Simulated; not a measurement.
# Sn2SO2: the cost of one run

Computed with an electronic-structure code (DFT PBE+D3(BJ), scalar-relativistic, plane waves, PAW, unless a step's input says otherwise).

7 further runs of the same task are left out: 7 set aside as unsound or not needed.

## 1. Starting point

Symmetry: Pmm2, No. 25, orthorhombic system. The conventional cell has a = 3.820 Å, b = 3.820 Å, c = 17.863 Å, α = 90.00°, β = 90.00°, γ = 90.00°. Around Sn (site symmetry mm2) lie 4 O at 2.25 Å. O (site symmetry mm2) is surrounded by 4 Sn at 2.25 Å. Sn (site symmetry mm2) has 4 O at 2.25 Å and 2 S at 2.30 Å as nearest neighbours. S (site symmetry mm2) has 2 Sn at 2.30 Å as nearest neighbours.

Coordinates:

```cif
data_structure
_symmetry_space_group_name_H-M 'P 1'
_symmetry_Int_Tables_number 1
_cell_length_a 3.8202
_cell_length_b 3.8202
_cell_length_c 17.8630
_cell_angle_alpha 90.000
_cell_angle_beta 90.000
_cell_angle_gamma 90.000
_cell_volume 260.69
loop_
_atom_site_label
_atom_site_type_symbol
_atom_site_fract_x
_atom_site_fract_y
_atom_site_fract_z
_atom_site_occupancy
Sn1 Sn 0.99995 0.99995 0.22393 1
O1 O 0.99995 0.49995 0.29007 1
O2 O 0.49995 0.99995 0.29007 1
Sn2 Sn 0.49995 0.49995 0.35621 1
S1 S 0.49995 0.99995 0.42770 1
```

This is the geometry of the first run shown, built on a cell relaxed beforehand with the same method.

## 2. What is varied

Atoms count from 1 in the order of the input.

S is moved over the surface cell; relaxed at each place: the height of the adsorbate's atoms; substrate rigid; the origin of the map has the adsorbate above Sn4.

- position of S5 along the first surface vector, from above Sn4: 8 values from 0.000 to 0.875, periodic
- position of S5 along the second surface vector, from above Sn4: 8 values from 0.000 to 0.875, periodic

Relaxed at each point: the height of the adsorbate's atoms; substrate rigid. Points are written as (first, second).

The two vectors of the plane (Å): (3.820, 0.000, 0.000); (0.000, 3.820, 0.000).

## 3. The run at (0/8, 4/8) of the map's two axes

Input file input.yaml:

```yaml
crystal:
  lattice:
    - [3.8201527214, 0.0002954452, 0.0]
    - [-0.0003145297, 3.8201527199, 0.0]
    - [0.0, 0.0, 17.86303765]
  atoms:
    - { symbol: Sn, position: [0.9999452876, 0.9999452876, 0.2239260801] }
    - { symbol: O, position: [0.9999461045, 0.4999461045, 0.2900692999] }
    - { symbol: O, position: [0.4999461045, 0.9999461045, 0.2900692999] }
    - { symbol: Sn, position: [0.4999452876, 0.4999452876, 0.3562125197] }
    - { symbol: S, position: [0.4999452876, 0.9999452876, 0.427701143], spin: 2.0 }
basis:
  ecutwfc: 420
kpoints:
  mp_grid: { grid: [7, 7, 1] }
hamiltonian:
  xc: pbe
  pseudopotentials: { kind: paw, paw: { folder: soft_1 } }
  dispersion: d3bj
scf:
  occupations: { method: gaussian, width: 0.05 }
output:
  forces: true
  eigenvalues: true
  populations: true
  write_density: true
  write_potential: true
  elf: true
  volumetric_format: npy
magnetization:
  spin_polarized: true
relax:
  adjacent_minimum: "off"
  f_tol: 0.025
  max_steps: 16
  constraints: [{ sites: [0, 1, 2, 3] }, { sites: [4], fix: xy }]
efield:
  axis: 3
  dipole_correction: true
  ramp_width: 0.04
```

Started as:

```console
dft run input.yaml --threads 1 --pin off --max-ram 3072MiB --backend cpu --events-out ev --progress --plain --runs-dir out
```

What time and memory should one allow on 1 thread of Intel Xeon 6975P-C (Granite Rapids), shared host?

About 90 s, with a peak of 0.59 GiB.
